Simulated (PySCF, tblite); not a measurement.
# CH8Ge2OSi: geometry, infrared bands and NMR shifts

Aim: predict the infrared bands and NMR shifts of CH8Ge2OSi (`[SiH3][Ge@H]1[CH2][O][GeH2]1`).

The runs use tblite 0.8.0 and PySCF 2.14.0, with density-fitted response routines of our own; the level of theory stands in each step. All values are computed, except where a source is named. Atoms count from 0, in the outputs and in this text.

**1. Starting geometry**

13 atoms, charge 0, multiplicity 1; geometry from: force field or distance geometry start.

Bonds of the start (Å): Si0–Ge1 2.28, Ge1–C2 1.92, C2–O3 1.42, O3–Ge4 1.75, Ge4–Ge1 2.37, Si0–H5 1.45, Si0–H6 1.48, Si0–H7 1.48, Ge1–H8 1.52, C2–H9 1.10, C2–H10 1.10, Ge4–H11 1.53, Ge4–H12 1.52.

**2. Relaxing the molecule with GFN2-xTB**

Job settings and geometry (Å):

```
{"job": {"kind": "relax", "xc": "GFN2-xTB", "basis": "xTB"}, "charge": 0, "multiplicity": 1}
Si     2.179700     0.126600     0.184200
Ge     0.176900    -0.417900    -0.766000
C     -1.189700    -1.152300     0.359100
O     -2.130500    -0.435700    -0.434700
Ge    -1.474100     1.165500    -0.144100
H      3.125400    -0.968900     0.177700
H      1.961400     0.593100     1.574200
H      2.738800     1.300300    -0.522200
H      0.164800    -0.950400    -2.189600
H     -1.401500    -2.222400     0.236400
H     -1.195700    -0.892600     1.427500
H     -1.305900     1.629500     1.301000
H     -1.653900     2.225800    -1.221200
```

Run with:

```bash
> OMP_NUM_THREADS=1 python probes_run.py task.json out
```

One launch serves the whole session: the jobs run in the order shown.

Log:

```text
step      E/eV     max force
  0    -429.83093    3.322
  1    -430.20532    2.188
  2    -430.63795    1.264
  3    -430.76948    1.238
  4    -430.91939    1.132
  5    -431.03370    0.953
  6    -431.13437    0.695
  7    -431.19391    0.619
  8    -431.23972    0.569
  9    -431.29989    0.657
 10    -431.34474    0.617
 11    -431.36995    0.484
 12    -431.38731    0.412
 13    -431.40627    0.445
 14    -431.43072    0.471
 15    -431.45695    0.483
 16    -431.47661    0.348
 17    -431.49220    0.368
 18    -431.50870    0.414
 19    -431.52286    0.305
 20    -431.53269    0.317
 21    -431.53899    0.254
 22    -431.54416    0.251
 23    -431.54898    0.255
 24    -431.55478    0.316
 25    -431.56272    0.318
 26    -431.57208    0.282
 27    -431.58141    0.301
 28    -431.59005    0.265
 29    -431.59690    0.280
 30    -431.60222    0.229
 31    -431.60697    0.157
 32    -431.61087    0.165
 33    -431.61452    0.167
 34    -431.61802    0.186
 35    -431.62110    0.211
 36    -431.62402    0.172
 37    -431.62661    0.134
 38    -431.62849    0.124
 39    -431.62997    0.121
 40    -431.63131    0.117
 41    -431.63325    0.102
 42    -431.63527    0.162
 43    -431.63773    0.167
 44    -431.63945    0.107
 45    -431.64068    0.079
 46    -431.64184    0.095
 47    -431.64330    0.114
 48    -431.64517    0.134
 49    -431.64755    0.142
 50    -431.65023    0.127
 51    -431.65267    0.107
 52    -431.65439    0.103
 53    -431.65568    0.096
 54    -431.65690    0.110
 55    -431.65771    0.120
 56    -431.65882    0.074
 57    -431.65945    0.050
 58    -431.65980    0.048
 59    -431.66008    0.056
 60    -431.66043    0.055
 61    -431.66076    0.044
 62    -431.66099    0.039
 63    -431.66114    0.033
 64    -431.66127    0.035
 65    -431.66138    0.027
 66    -431.66148    0.032
 67    -431.66157    0.030
 68    -431.66166    0.024
 69    -431.66177    0.028
 70    -431.66191    0.035
 71    -431.66209    0.040
 72    -431.66228    0.041
 73    -431.66245    0.030
 74    -431.66255    0.024
 75    -431.66265    0.028
 76    -431.66279    0.041
 77    -431.66302    0.061
 78    -431.66335    0.066
 79    -431.66362    0.045
 80    -431.66377    0.024
 81    -431.66385    0.023
 82    -431.66394    0.028
 83    -431.66409    0.046
 84    -431.66431    0.054
 85    -431.66451    0.039
 86    -431.66461    0.019
 87    -431.66464    0.008
```

The steps of the relaxation: (not every step is listed)

```csv
step,energy from step 0 (eV),largest force (eV/Å)
0,0.0000,3.3221
1,-0.3744,2.1875
2,-0.8070,1.2643
3,-0.9385,1.2378
4,-1.0885,1.1316
5,-1.2028,0.9534
6,-1.3034,0.6946
7,-1.3630,0.6192
8,-1.4088,0.5691
15,-1.6260,0.4832
22,-1.7132,0.2509
29,-1.7660,0.2798
36,-1.7931,0.1716
43,-1.8068,0.1670
50,-1.8193,0.1272
57,-1.8285,0.0499
64,-1.8303,0.0348
71,-1.8312,0.0397
78,-1.8324,0.0660
82,-1.8330,0.0277
83,-1.8332,0.0462
84,-1.8334,0.0539
85,-1.8336,0.0394
86,-1.8337,0.0186
87,-1.8337,0.0081
```

Distances of close pairs at the start and the end, largest changes first:

```csv
bond,before (Å),after (Å),change (Å)
C2–Ge4,2.389,2.636,+0.247
Ge1–C2,1.916,2.025,+0.109
Si0–Ge1,2.283,2.379,+0.096
Ge1–Ge4,2.371,2.448,+0.077
O3–Ge4,1.755,1.822,+0.067
Ge1–H8,1.520,1.546,+0.026
Si0–H6,1.482,1.464,-0.019
Si0–H7,1.480,1.463,-0.017
```

The final coordinates are the input of the step that follows.

**3. Vibrational analysis with GFN2-xTB**

Job settings and geometry (Å):

```
{"job": {"kind": "ir", "xc": "GFN2-xTB", "basis": "xTB"}, "charge": 0, "multiplicity": 1}
Si     2.480386     0.022371     0.298612
Ge     0.295102    -0.198606    -0.615185
C     -1.204059    -1.164350     0.344570
O     -2.211411    -0.177716     0.419127
Ge    -1.584089     1.348315    -0.353977
H      3.203618    -1.237782     0.133391
H      2.377841     0.343447     1.722809
H      3.211431     1.084609    -0.391574
H      0.313063    -0.676317    -2.085675
H     -1.582844    -2.044705    -0.187328
H     -0.930055    -1.490527     1.355766
H     -1.721133     2.440765     0.722538
H     -2.652238     1.750983    -1.380802
```

Log:

```text
mode    cm-1     km/mol
  1     -15.8      0.02
  2      49.8      2.67
  3      61.1      4.08
  4     115.0      1.26
  5     212.9      5.11
  6     263.5     15.21
  7     302.8     11.04
  8     343.5      6.67
  9     432.3     32.68
 10     435.5     33.05
 11     467.1    120.61
 12     508.6    169.08
 13     544.1     16.78
 14     568.1    402.77
 15     600.0     30.49
 16     638.4     88.12
 17     738.4    567.04
 18     769.1     95.04
 19     772.5    182.28
 20     777.8    194.39
 21     836.9    388.99
 22    1008.3    167.99
 23    1161.0      5.70
 24    1210.7     18.61
 25    1470.7      1.23
 26    1666.0    337.20
 27    1693.3    702.64
 28    1770.1    890.53
 29    2250.2    118.97
 30    2261.8    304.51
 31    2265.1    336.58
 32    2854.1     73.98
 33    2887.5     50.24
```

Which atoms move in the most intense modes:

```csv
cm⁻¹,km/mol,atoms
568,402.8,H8 60 %
738,567.0,"H9 17 %, H6 17 %, H5 16 %, H7 14 %"
837,389.0,"H11 47 %, H12 45 %"
1666,337.2,"H11 46 %, H8 30 %, H12 22 %"
1693,702.6,"H8 67 %, H12 16 %, H11 15 %"
1770,890.5,"H12 60 %, H11 37 %"
2262,304.5,"H7 65 %, H6 23 %"
2265,336.6,"H5 78 %, H7 15 %"
```

**4. Nuclear shieldings: PBE0/pcSseg-1**

Settings changed since step 3:

```diff
@@ -1,2 +1,2 @@
-{"job": {"kind": "ir", "xc": "GFN2-xTB", "basis": "xTB"}, "charge": 0, "multiplicity": 1}
+{"job": {"kind": "nmr", "xc": "PBE0", "basis": "pcSseg-1"}, "charge": 0, "multiplicity": 1}
 Si     2.480386     0.022371     0.298612
```

With the program's defaults for keys left out, this is: GIAO PBE0/pcSseg-1 NMR shielding, non-relativistic, gas phase.

Log:

```text
coarse grid: 51384 points
cycle   1  E = -4560.2058219370  dE = -1.008e+00  |g| = 1.373e+00  |ddm| = 3.455e+00
cycle   2  E = -4559.5749399533  dE =  6.309e-01  |g| = 2.161e+00  |ddm| = 2.515e+00
cycle   3  E = -4560.3303128007  dE = -7.554e-01  |g| = 5.298e-01  |ddm| = 2.261e+00
cycle   4  E = -4560.3818369426  dE = -5.152e-02  |g| = 1.017e-01  |ddm| = 4.305e-01
cycle   5  E = -4560.3828601873  dE = -1.023e-03  |g| = 2.377e-02  |ddm| = 9.226e-02
cycle   6  E = -4560.3829746547  dE = -1.145e-04  |g| = 7.365e-03  |ddm| = 3.450e-02
cycle   7  E = -4560.3829880889  dE = -1.343e-05  |g| = 2.168e-03  |ddm| = 8.366e-03
cycle   8  E = -4560.3829892034  dE = -1.115e-06  |g| = 4.195e-04  |ddm| = 2.581e-03
final grid: 103400 points
cycle   9  E = -4560.3829633524  dE = -2.170e-08  |g| = 5.056e-04  |ddm| = 1.685e-03
cycle  10  E = -4560.3829633038  dE =  4.863e-08  |g| = 6.764e-04  |ddm| = 1.221e-03
cycle  11  E = -4560.3829634229  dE = -1.190e-07  |g| = 4.950e-05  |ddm| = 6.537e-04
cycle  12  E = -4560.3829634235  dE = -6.585e-10  |g| = 1.015e-05  |ddm| = 6.567e-05
converged SCF energy = -4560.3829634235

GIAO shielding tensors (ppm)
atom      isotropic    diamagn.    paramagn.     s11        s22        s33       span
  0 Si     455.571     879.184    -423.613    445.403    452.166    469.146     23.743
  1 Ge    1428.287    2757.991   -1329.704   1137.510   1454.322   1693.028    555.518
  2 C      111.224     247.179    -135.955     55.548    101.947    176.177    120.629
  3 O      265.698     401.715    -136.017    164.976    215.689    416.428    251.452
  4 Ge    1291.176    2755.936   -1464.761   1101.115   1189.512   1582.901    481.786
  5 H       27.916      27.849       0.066     24.040     25.572     34.135     10.096
  6 H       27.607      28.089      -0.482     23.735     25.958     33.128      9.394
  7 H       27.948      27.715       0.233     24.282     25.602     33.961      9.679
  8 H       25.644      29.510      -3.867     20.414     21.733     34.784     14.369
  9 H       26.462      29.802      -3.340     21.491     25.865     32.030     10.539
 10 H       26.530      30.445      -3.914     21.323     26.521     31.747     10.423
 11 H       25.375      28.282      -2.907     19.753     21.002     35.370     15.617
 12 H       25.225      28.016      -2.791     19.162     20.940     35.573     16.411
```

Wall time 50 s (1 thread of Arm Neoverse N1, shared host); peak memory 0.78 GiB.

The references, computed at this level on geometries of the same kind, shield at (ppm): 1H TMS 31.72, 13C TMS 186.9, 29Si TMS 349.2, 17O H2O 336.1, 73Ge GeMe4 1331. Their shielding less the atom's gives the shift. The references are single molecules in the gas phase, so shifts against H2O, NH3, PH3, H3PO4 or CFCl3 are not on the usual liquid scales and can be off by tens of ppm. Atoms listed in one row are averaged.

```csv
atoms,environment,σ (ppm),δ (ppm)
C2,sp3 CH2 bonded to Ge and O,111.2,75.7
H12,"hydrogen on a germanium bonded to Ge, O, in a 4-membered ring",25.22,6.49
H11,"hydrogen on a germanium bonded to Ge, O, in a 4-membered ring",25.38,6.34
H8,"hydrogen on a germanium bonded to C, Ge, Si, in a 4-membered ring",25.64,6.07
H9,hydrogen on an sp3 CH2 bonded to Ge and O,26.46,5.25
H10,hydrogen on an sp3 CH2 bonded to Ge and O,26.53,5.19
"H5, H6, H7",hydrogen on a silicon bonded to Ge,27.82,3.89
Si0,"silicon bonded to Ge, 3 H",455.6,-106.4
Ge4,"germanium bonded to Ge, O, 2 H, in a 4-membered ring",1291,40
Ge1,"germanium bonded to C, Ge, Si, H, in a 4-membered ring",1428,-97
O3,"oxygen bonded to C, Ge, in a 4-membered ring",265.7,70.4
```

The run also stored atomic charges by several schemes (e):

```csv
atoms,Mulliken,IAO,Hirshfeld,ESP fit
Si0,0.40,0.33,0.23,0.21
Ge1,-0.21,0.19,0.18,0.04
C2,-0.06,-0.25,-0.08,0.07
O3,-0.68,-0.62,-0.27,-0.42
Ge4,0.47,0.58,0.30,0.27
```

Mayer bond orders: Si0–Ge1 0.87, Ge1–C2 0.93, C2–O3 0.91, O3–Ge4 0.80, Ge4–Ge1 0.90.

Ring of atoms Ge1, C2, O3, Ge4: NICS(0) 0.9, NICS(1) 0.7, NICS(1)zz 8.4 ppm (means of both faces).

**5. Results**

| quantity | value |
| --- | --- |
| strongest single infrared mode (GFN2-xTB) | 1770 cm⁻¹, 891 km/mol |
| zero-point energy (GFN2-xTB) | 45.7 kcal/mol |
| 13C shifts against TMS (PBE0/pcSseg-1) | 75.7 ppm |
| 1H shifts against TMS (PBE0/pcSseg-1, means over atoms taken as alike) | 6.49, 6.34, 6.07, 5.25, 5.19, 3.89 ppm |
| 29Si shifts against TMS (PBE0/pcSseg-1) | -106.4 ppm |
| 73Ge shifts against GeMe4 (PBE0/pcSseg-1) | 40, -97 ppm |
| 17O shifts against H2O (PBE0/pcSseg-1) | 70.4 ppm |

What this shows: The lowest mode is slightly imaginary (16i cm⁻¹), a soft motion within the noise of the Hessian, so the minimum is not strictly shown. The strongest single mode, at 1770 cm⁻¹, moves mainly H12 and H11. Unscaled tight-binding wavenumbers are off by several per cent, some by more. Its intensities can rank the bands wrongly. At PBE0/pcSseg-1: Shielding is most anisotropic at Ge1 (span 556 ppm, paramagnetic term -1330 ppm). Spin-orbit coupling is left out, which matters for shieldings and couplings at and beside the heavy atoms.
